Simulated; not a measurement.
# IBrO: the cost of one run

Computed with an electronic-structure code (DFT PBE, scalar-relativistic, plane waves, PAW, unless a step's input says otherwise).

1 further run of the same task is left out (set aside as unsound or not needed).

## (1) The structure to begin with

Symmetry: P4/nmm, No. 129, tetragonal system. The conventional cell has a = 4.324 Å, b = 4.324 Å, c = 6.896 Å, α = 90.00°, β = 90.00°, γ = 90.00°. I (site symmetry -4m2) has 4 O at 2.59 Å as nearest neighbours. Around Br (site symmetry 4mm) lie 4 I at 3.14 Å and 5 O at 3.18 to 3.20 Å. O (site symmetry 4mm) is surrounded by 4 I at 2.59 Å.

As a file:

```
I Br O
1.0
     4.32400    0.00000    0.00000
     0.00000    4.32400    0.00000
     0.00000    0.00000    6.89570
I Br O
2 2 2
Direct
  0.00000 0.00000 0.00000
  0.50000 0.50000 0.00000
  0.50000 0.00000 0.67000
  0.00000 0.50000 0.33000
  0.50000 0.00000 0.20560
  0.00000 0.50000 0.79440
```

(A quick probe on a coarse mesh, which set the mesh and smearing, is not shown.)

## (3) A loose first relaxation

File input.yaml:

```yaml
crystal:
  lattice:
    - [4.3240002768, 0.0, 0.0]
    - [0.0, 4.3240002768, 0.0]
    - [0.0, 0.0, 6.895703686]
  atoms:
    - { symbol: I, position: [0.0, 0.0, 0.0] }
    - { symbol: I, position: [0.5, 0.5, 0.0] }
    - { symbol: Br, position: [0.5, 0.0, 0.67], spin: 0.12 }
    - { symbol: Br, position: [0.0, 0.5, 0.33], spin: 0.12 }
    - { symbol: O, position: [0.5, 0.0, 0.2056], spin: 0.66 }
    - { symbol: O, position: [0.0, 0.5, 0.7944], spin: 0.66 }
basis:
  ecutwfc: 420
kpoints:
  mp_grid: { grid: [4, 4, 4] }
hamiltonian:
  xc: pbe
scf:
  occupations: { method: gaussian, width: 0.1 }
  lower_state_search: "off"
output:
  forces: true
  stress: true
  eigenvalues: true
  populations: true
magnetization:
  spin_polarized: true
relax:
  adjacent_minimum: "off"
  f_tol: 0.04
  max_steps: 70
  cell: { stress_tol: 0.4 }
```

Command:

```bash
dft run input.yaml --threads 1 --pin off --max-ram 2560MiB --backend cpu --events-out ev --progress --plain --runs-dir out
```

What time and memory should one allow on 1 thread of Arm Neoverse V1, shared host?

About 5 min, with a peak of 0.51 GiB.
